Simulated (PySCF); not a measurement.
# CH₃Cl₃OZr: NMR shieldings

Wanted: NMR shieldings for CH₃Cl₃OZr (`C[O][Zr]([Cl])([Cl])[Cl]`).

Computed with PySCF 2.14.0 and routines of our own; the level stands in each step. Atoms count from 0.

## 1. The system as given

9 atoms, charge 0, multiplicity 1; geometry from: GFN2-xTB.

## 2. Relaxing the molecule at PBE0-D3(BJ)/def2-SVP

Job settings and geometry (Å):

```
{"job": {"xc": "PBE0", "basis": "def2-SVP", "d3": "d3bj", "grid": 1, "maxiter": 30, "shake": 0.03, "kind": "geom"}, "charge": 0, "multiplicity": 1}
Zr    -0.351690     0.573560    -1.030260
O     -0.374190     0.570790     0.785340
C      0.265400    -0.513830     1.340130
H     -0.020850    -1.451650     1.007200
H      0.228830    -0.471100     2.426620
H      1.385000    -0.453360     1.083680
Cl     1.749550     0.526540    -1.798280
Cl    -1.382200     2.403490    -2.110440
Cl    -1.367120    -1.253890    -1.729640
```

On the command line:

```
$ OMP_NUM_THREADS=1 python heavy_run.py task.json out
```

One launch serves the whole session: the jobs run in the order shown.

Log:

```text
step   0  E = -1541.95292317  max force = 0.072424
step   1  E = -1541.97883504  max force = 0.023668
step   2  E = -1541.98157492  max force = 0.010664
step   3  E = -1541.98512290  max force = 0.015349
step   4  E = -1541.98748500  max force = 0.020986
step   5  E = -1541.97753217  max force = 0.030468
step   6  E = -1541.98916278  max force = 0.018207
step   7  E = -1541.98810889  max force = 0.019365
step   8  E = -1541.98919024  max force = 0.015428
step   9  E = -1541.99175273  max force = 0.013409
step  10  E = -1541.99291542  max force = 0.005868
step  11  E = -1541.99338874  max force = 0.007517
step  12  E = -1541.99384863  max force = 0.005390
step  13  E = -1541.99410829  max force = 0.003501
step  14  E = -1541.99417171  max force = 0.003391
step  15  E = -1541.99420705  max force = 0.002061
step  16  E = -1541.99422383  max force = 0.001003
step  17  E = -1541.99424819  max force = 0.000982
step  18  E = -1541.99426973  max force = 0.000571
step  19  E = -1541.99429010  max force = 0.000591
step  20  E = -1541.99430814  max force = 0.000612
step  21  E = -1541.99432403  max force = 0.000628
step  22  E = -1541.99433786  max force = 0.000637
step  23  E = -1541.99434451  max force = 0.000636
step  24  E = -1541.99434795  max force = 0.000635
step  25  E = -1541.99434965  max force = 0.000633
step  26  E = -1541.99435047  max force = 0.000632
step  27  E = -1541.99435024  max force = 0.000632
step  28  E = -1541.99435006  max force = 0.000631
step  29  E = -1541.99434987  max force = 0.000630
step  30  E = -1541.99434969  max force = 0.000630
optimisation not converged
```

Run time: 3.9 min. Hardware: 1 thread of Arm Neoverse V2, shared host; peak memory 0.54 GiB.

Step by step: (the energy doesn't fall at every step)

| step | energy from step 0 (eV) | largest force component (eV/Å) |
| --- | --- | --- |
| 0 | 0.0000 | 3.7242 |
| 1 | -0.7051 | 1.2171 |
| 2 | -0.7797 | 0.5484 |
| 3 | -0.8762 | 0.7893 |
| 4 | -0.9405 | 1.0791 |
| 5 | -0.6696 | 1.5667 |
| 6 | -0.9861 | 0.9362 |
| 7 | -0.9575 | 0.9958 |
| 8 | -0.9869 | 0.7933 |
| 9 | -1.0566 | 0.6895 |
| 10 | -1.0882 | 0.3017 |
| 11 | -1.1011 | 0.3865 |
| 12 | -1.1136 | 0.2772 |
| 13 | -1.1207 | 0.1800 |
| 14 | -1.1224 | 0.1744 |
| 15 | -1.1234 | 0.1060 |
| 16 | -1.1238 | 0.0516 |
| 17 | -1.1245 | 0.0505 |
| 18 | -1.1251 | 0.0294 |
| 19 | -1.1257 | 0.0304 |
| 20 | -1.1261 | 0.0315 |
| 21 | -1.1266 | 0.0323 |
| 22 | -1.1270 | 0.0328 |
| 23 | -1.1271 | 0.0327 |
| 24 | -1.1272 | 0.0327 |
| 25 | -1.1273 | 0.0326 |
| 26 | -1.1273 | 0.0325 |
| 27 | -1.1273 | 0.0325 |
| 28 | -1.1273 | 0.0324 |
| 29 | -1.1273 | 0.0324 |
| 30 | -1.1273 | 0.0324 |

Close pairs (by a distance rule), those that changed most:

```csv
bond,before (Å),after (Å),change (Å)
Zr0–C2,2.680,3.264,+0.584
Zr0–Cl8,2.204,2.341,+0.137
Zr0–Cl6,2.238,2.347,+0.110
C2–H3,1.036,1.102,+0.066
Zr0–O1,1.816,1.873,+0.057
C2–H5,1.150,1.102,-0.049
Zr0–Cl7,2.362,2.342,-0.020
O1–C2,1.376,1.392,+0.016
```

The final coordinates are the input of the step that follows.

The optimisation stopped before it met its thresholds, so this geometry is not quite a stationary point, and what follows inherits that.

| at the end point | value |
| --- | --- |
| point group (found at 0.08 Å tolerance) | Cs |
| rotational constants (GHz, main isotopes) | 0.973, 0.934, 0.925 |
| dipole moment (D) | 3.54 |

## 3. NMR shieldings: PBE0/pcSseg-1 Zr:us-x2c-TZVPall-2c Cl:us-pcSseg-1, spin–orbit

Job settings and geometry (Å):

```
{"job": {"kind": "hnmr", "xc": "PBE0", "basis": {"default": "pcSseg-1", "Zr": "us-x2c-TZVPall-2c", "Cl": "us-pcSseg-1"}, "rel": "so"}, "charge": 0, "multiplicity": 1}
Zr    -0.044851     0.193712    -1.525332
O      0.040823    -0.089869     0.323765
C      0.091373    -0.243487     1.706247
H     -0.390908    -1.189156     2.000613
H     -0.432931     0.590062     2.200657
H      1.138763    -0.256834     2.047216
Cl     2.134422     0.416714    -2.368501
Cl    -1.291881     2.143204    -1.883230
Cl    -1.112082    -1.633795    -2.527085
```

With the program's defaults for keys left out, this is: PBE0/pcSseg-1 Zr:us-x2c-TZVPall-2c Cl:us-pcSseg-1 GIAO NMR shielding, X2C with spin-orbit coupling, screened-nuclear two-electron part, Gaussian nuclei, gas phase.

Log:

```text
spin-free SCF
coarse grid: 44936 points
cycle   1  E = -5097.7096179948  dE =  2.612e-01  |g| = 9.114e-01  |ddm| = 2.777e+01
cycle   2  E = -5096.2969245222  dE =  1.413e+00  |g| = 2.904e+00  |ddm| = 1.936e+00
cycle   3  E = -5097.8661548068  dE = -1.569e+00  |g| = 2.308e-01  |ddm| = 1.471e+00
cycle   4  E = -5097.8758022167  dE = -9.647e-03  |g| = 1.053e-01  |ddm| = 2.818e-01
cycle   5  E = -5097.8776860750  dE = -1.884e-03  |g| = 3.224e-02  |ddm| = 7.542e-02
cycle   6  E = -5097.8779008842  dE = -2.148e-04  |g| = 1.324e-02  |ddm| = 3.746e-02
cycle   7  E = -5097.8779385381  dE = -3.765e-05  |g| = 2.494e-03  |ddm| = 1.004e-02
cycle   8  E = -5097.8779399011  dE = -1.363e-06  |g| = 6.030e-04  |ddm| = 1.892e-03
final grid: 88176 points
cycle   9  E = -5097.8770616623  dE = -4.428e-07  |g| = 1.276e-03  |ddm| = 1.829e-03
cycle  10  E = -5097.8770608686  dE =  7.936e-07  |g| = 2.163e-03  |ddm| = 2.369e-03
cycle  11  E = -5097.8770618881  dE = -1.019e-06  |g| = 3.612e-04  |ddm| = 1.777e-03
cycle  12  E = -5097.8770619059  dE = -1.775e-08  |g| = 1.995e-04  |ddm| = 2.576e-04
cycle  13  E = -5097.8770619127  dE = -6.866e-09  |g| = 4.252e-05  |ddm| = 1.199e-04
converged SCF energy = -5097.8770619127
two-component SCF
cycle   1  E = -5097.7159867930  dE = -5.098e+03  |FDS-SDF| = 1.742e+01
cycle   2  E = -5098.0677905528  dE = -3.518e-01  |FDS-SDF| = 1.502e-01
cycle   3  E = -5098.0679502444  dE = -1.597e-04  |FDS-SDF| = 4.159e-03
cycle   4  E = -5098.0679535028  dE = -3.258e-06  |FDS-SDF| = 2.181e-03
cycle   5  E = -5098.0679539535  dE = -4.507e-07  |FDS-SDF| = 9.036e-04
cycle   6  E = -5098.0679541506  dE = -1.971e-07  |FDS-SDF| = 5.229e-04
cycle   7  E = -5098.0679542340  dE = -8.339e-08  |FDS-SDF| = 1.373e-04
cycle   8  E = -5098.0679542392  dE = -5.245e-09  |FDS-SDF| = 8.256e-05
converged, E = -5098.0679542392

Field gradients (au) and densities at the nuclei (bohr^-3)
atom        Vxx        Vyy        Vzz        centre      nuclear mean
  0 Zr     0.1598     0.2181    -0.3779      67655.793      67511.822
  1 O     -0.6972    -0.7017     1.3989        282.206        282.206
  2 C     -0.2323    -0.2328     0.4651        114.389        114.389
  3 H     -0.1283    -0.1513     0.2796          0.384          0.384
  4 H     -0.1279    -0.1511     0.2791          0.384          0.384
  5 H     -0.1283    -0.1513     0.2796          0.384          0.384
  6 Cl    -0.2165    -0.3818     0.5982       3266.593       3266.492
  7 Cl    -0.2119    -0.3794     0.5913       3266.594       3266.493
  8 Cl    -0.2125    -0.3819     0.5944       3266.594       3266.493
without picture change
  0 Zr                          -0.3847                    117508.800

Core orbital energies (eV)
atom   shell        mean    spread
  0 Zr 1s       -17875.238   0.000
  0 Zr 2s        -2496.488   0.000
  0 Zr 3s         -418.345   0.000
  0 Zr 4s          -59.496   0.000
  0 Zr 2p1/2     -2283.231   0.000
  0 Zr 2p3/2     -2197.536   0.002
  0 Zr 3p1/2      -338.621   0.000
  0 Zr 3p3/2      -324.772   0.004
  0 Zr 4p1/2       -37.484   0.000
  0 Zr 4p3/2       -35.699   0.095
  0 Zr 3d3/2      -184.305   0.004
  0 Zr 3d5/2      -181.838   0.005
  6 Cl 1s        -2777.213   0.000
  6 Cl 2s         -261.061   0.000
  6 Cl 3s          -23.108   0.000
  6 Cl 2p1/2      -198.721   0.000
  6 Cl 2p3/2      -197.047   0.041
  7 Cl 1s        -2777.234   0.000
  7 Cl 2s         -261.083   0.000
  7 Cl 3s          -23.139   0.000
  7 Cl 2p1/2      -198.743   0.000
  7 Cl 2p3/2      -197.069   0.040
  8 Cl 1s        -2777.224   0.000
  8 Cl 2s         -261.073   0.000
  8 Cl 3s          -23.131   0.000
  8 Cl 2p1/2      -198.733   0.000
  8 Cl 2p3/2      -197.059   0.041

Shielding tensors (ppm)
atom      isotropic    diamagn.    paramagn.     s11        s22        s33       span
  0 Zr     1450.24     3544.78    -2094.53    1043.20    1644.17    1663.35     620.15
  1 O        43.85      401.46     -357.61     -62.11     -60.45     254.11     316.22
  2 C       116.02      243.03     -127.01      81.90      82.18     183.99     102.09
  3 H        26.89       27.77       -0.87      23.60      24.83      32.24       8.64
  4 H        26.83       27.88       -1.05      23.57      24.87      32.06       8.49
  5 H        26.87       27.78       -0.90      23.58      24.84      32.19       8.62
  6 Cl      490.61     1131.66     -641.04     118.45     319.65    1033.73     915.28
  7 Cl      486.39     1131.72     -645.33     110.13     315.32    1033.73     923.60
  8 Cl      486.64     1131.67     -645.03     112.81     316.25    1030.85     918.04
```

It took 4.6 min on 1 thread of Arm Neoverse V2, shared host; peak memory 1.6 GiB.

Key values:

```csv
quantity,value
energy from spin-orbit coupling,-0.1909 Eh
```

## 4. NMR shieldings: PBE0/pcSseg-1 Zr:us-x2c-TZVPall-2c Cl:us-pcSseg-1, spin-free

Settings changed since step 3:

```diff
@@ -1,2 +1,2 @@
-{"job": {"kind": "hnmr", "xc": "PBE0", "basis": {"default": "pcSseg-1", "Zr": "us-x2c-TZVPall-2c", "Cl": "us-pcSseg-1"}, "rel": "so"}, "charge": 0, "multiplicity": 1}
+{"job": {"kind": "hnmr", "xc": "PBE0", "basis": {"default": "pcSseg-1", "Zr": "us-x2c-TZVPall-2c", "Cl": "us-pcSseg-1"}, "rel": "sf"}, "charge": 0, "multiplicity": 1}
 Zr    -0.044851     0.193712    -1.525332
```

With the program's defaults for keys left out, this is: PBE0/pcSseg-1 Zr:us-x2c-TZVPall-2c Cl:us-pcSseg-1 GIAO NMR shielding, spin-free X2C, Gaussian nuclei, gas phase.

Log:

```text
spin-free SCF
coarse grid: 44936 points
cycle   1  E = -5097.7096179948  dE =  2.612e-01  |g| = 9.114e-01  |ddm| = 2.777e+01
cycle   2  E = -5096.2969245222  dE =  1.413e+00  |g| = 2.904e+00  |ddm| = 1.936e+00
cycle   3  E = -5097.8661548068  dE = -1.569e+00  |g| = 2.308e-01  |ddm| = 1.471e+00
cycle   4  E = -5097.8758022167  dE = -9.647e-03  |g| = 1.053e-01  |ddm| = 2.818e-01
cycle   5  E = -5097.8776860750  dE = -1.884e-03  |g| = 3.224e-02  |ddm| = 7.542e-02
cycle   6  E = -5097.8779008842  dE = -2.148e-04  |g| = 1.324e-02  |ddm| = 3.746e-02
cycle   7  E = -5097.8779385381  dE = -3.765e-05  |g| = 2.494e-03  |ddm| = 1.004e-02
cycle   8  E = -5097.8779399011  dE = -1.363e-06  |g| = 6.030e-04  |ddm| = 1.892e-03
final grid: 88176 points
cycle   9  E = -5097.8770616623  dE = -4.428e-07  |g| = 1.276e-03  |ddm| = 1.829e-03
cycle  10  E = -5097.8770608686  dE =  7.936e-07  |g| = 2.163e-03  |ddm| = 2.369e-03
cycle  11  E = -5097.8770618881  dE = -1.019e-06  |g| = 3.612e-04  |ddm| = 1.777e-03
cycle  12  E = -5097.8770619059  dE = -1.775e-08  |g| = 1.995e-04  |ddm| = 2.576e-04
cycle  13  E = -5097.8770619127  dE = -6.866e-09  |g| = 4.252e-05  |ddm| = 1.199e-04
converged SCF energy = -5097.8770619127
check of the scalar solution
cycle   1  E = -5097.8770619127  dE = -5.098e+03  |FDS-SDF| = 1.436e+00
cycle   2  E = -5097.8772307876  dE = -1.689e-04  |FDS-SDF| = 8.751e-04
cycle   3  E = -5097.8772307867  dE =  8.713e-10  |FDS-SDF| = 1.037e-04
cycle   4  E = -5097.8772307847  dE =  2.011e-09  |FDS-SDF| = 1.460e-04
cycle   5  E = -5097.8772307888  dE = -4.054e-09  |FDS-SDF| = 1.234e-05
converged, E = -5097.8772307888

Field gradients (au) and densities at the nuclei (bohr^-3)
atom        Vxx        Vyy        Vzz        centre      nuclear mean
  0 Zr     0.1598     0.2181    -0.3778      67639.981      67496.011
  1 O     -0.6971    -0.7016     1.3987        282.206        282.206
  2 C     -0.2323    -0.2328     0.4651        114.389        114.389
  3 H     -0.1283    -0.1513     0.2796          0.384          0.384
  4 H     -0.1279    -0.1511     0.2790          0.384          0.384
  5 H     -0.1283    -0.1513     0.2796          0.384          0.384
  6 Cl    -0.2161    -0.3814     0.5975       3266.609       3266.508
  7 Cl    -0.2115    -0.3790     0.5905       3266.610       3266.509
  8 Cl    -0.2121    -0.3815     0.5937       3266.609       3266.508
without picture change
  0 Zr                          -0.3850                    117510.633

Core orbital energies (eV)
atom   shell        mean    spread
  0 Zr 1s       -17875.685   0.000
  0 Zr 2s        -2496.574   0.000
  0 Zr 3s         -418.364   0.000
  0 Zr 4s          -59.500   0.000
  0 Zr 2p        -2225.474   0.004
  0 Zr 3p         -329.288   0.006
  0 Zr 4p          -36.281   0.140
  0 Zr 3d         -182.831   0.006
  6 Cl 1s        -2777.213   0.000
  6 Cl 2s         -261.061   0.000
  6 Cl 3s          -23.108   0.000
  6 Cl 2p         -197.604   0.065
  7 Cl 1s        -2777.233   0.000
  7 Cl 2s         -261.083   0.000
  7 Cl 3s          -23.139   0.000
  7 Cl 2p         -197.626   0.065
  8 Cl 1s        -2777.223   0.000
  8 Cl 2s         -261.073   0.000
  8 Cl 3s          -23.131   0.000
  8 Cl 2p         -197.616   0.066

Shielding tensors (ppm)
atom      isotropic    diamagn.    paramagn.     s11        s22        s33       span
  0 Zr     1078.89     3762.05    -2683.15     679.73    1269.17    1287.78     608.05
  1 O        50.21      401.18     -350.97     -52.35     -50.84     253.83     306.18
  2 C       115.78      242.71     -126.92      81.75      82.03     183.57     101.82
  3 H        26.95       27.77       -0.81      23.70      24.91      32.24       8.54
  4 H        26.88       27.88       -1.00      23.67      24.94      32.05       8.38
  5 H        26.93       27.78       -0.85      23.68      24.91      32.19       8.51
  6 Cl      459.07     1150.53     -691.46      84.32     288.51    1004.37     920.05
  7 Cl      454.83     1150.59     -695.76      76.01     284.08    1004.39     928.38
  8 Cl      455.12     1150.54     -695.42      78.68     285.20    1001.46     922.77
```

Run time: 62 s. Hardware: 1 thread of Arm Neoverse V2, shared host; peak memory 1.3 GiB.

## 5. Shieldings side by side

```csv
run,Zr0,Cl7,Cl6,Cl8,O1,C2,H3,time
"step 3, PBE0/pcSseg-1 Zr:us-x2c-TZVPall-2c Cl:us-pcSseg-1, spin–orbit",1450.2,486.4,490.6,486.6,43.9,116.0,26.9,4.6 min
"step 4, PBE0/pcSseg-1 Zr:us-x2c-TZVPall-2c Cl:us-pcSseg-1, spin-free",1078.9,454.8,459.1,455.1,50.2,115.8,26.9,62 s
```

## 6. Outcome

```
                                                                                               quantity                                                               value
                                                                                            point group                                                                  Cs
                                                                   rotational constants (main isotopes)                                                0.97, 0.93, 0.92 GHz
energy from spin-orbit coupling (step 3, PBE0/pcSseg-1 Zr:us-x2c-TZVPall-2c Cl:us-pcSseg-1, spin–orbit)                                                          -0.1909 Eh
                     shieldings (step 3, PBE0/pcSseg-1 Zr:us-x2c-TZVPall-2c Cl:us-pcSseg-1, spin–orbit)  Zr0 1450.2, O1 43.9, C2 116.0, Cl6 490.6, Cl7 486.4, Cl8 486.6 ppm
                      shieldings (step 4, PBE0/pcSseg-1 Zr:us-x2c-TZVPall-2c Cl:us-pcSseg-1, spin-free)  Zr0 1078.9, O1 50.2, C2 115.8, Cl6 459.1, Cl7 454.8, Cl8 455.1 ppm
```

**Reading.** The start was shaken at random, so part of the energy gained undoes that. Over 30 steps the energy fell by 1.127 eV; of the close pairs, Zr0–C2 changed most, 2.680 to 3.264 Å. A contracted two-component basis is stiff near heavy nuclei, so the absolute shieldings of the heavy atoms from it are rough. Zr0 moves most between the runs, by 371 ppm; the labels say what changes from run to run.
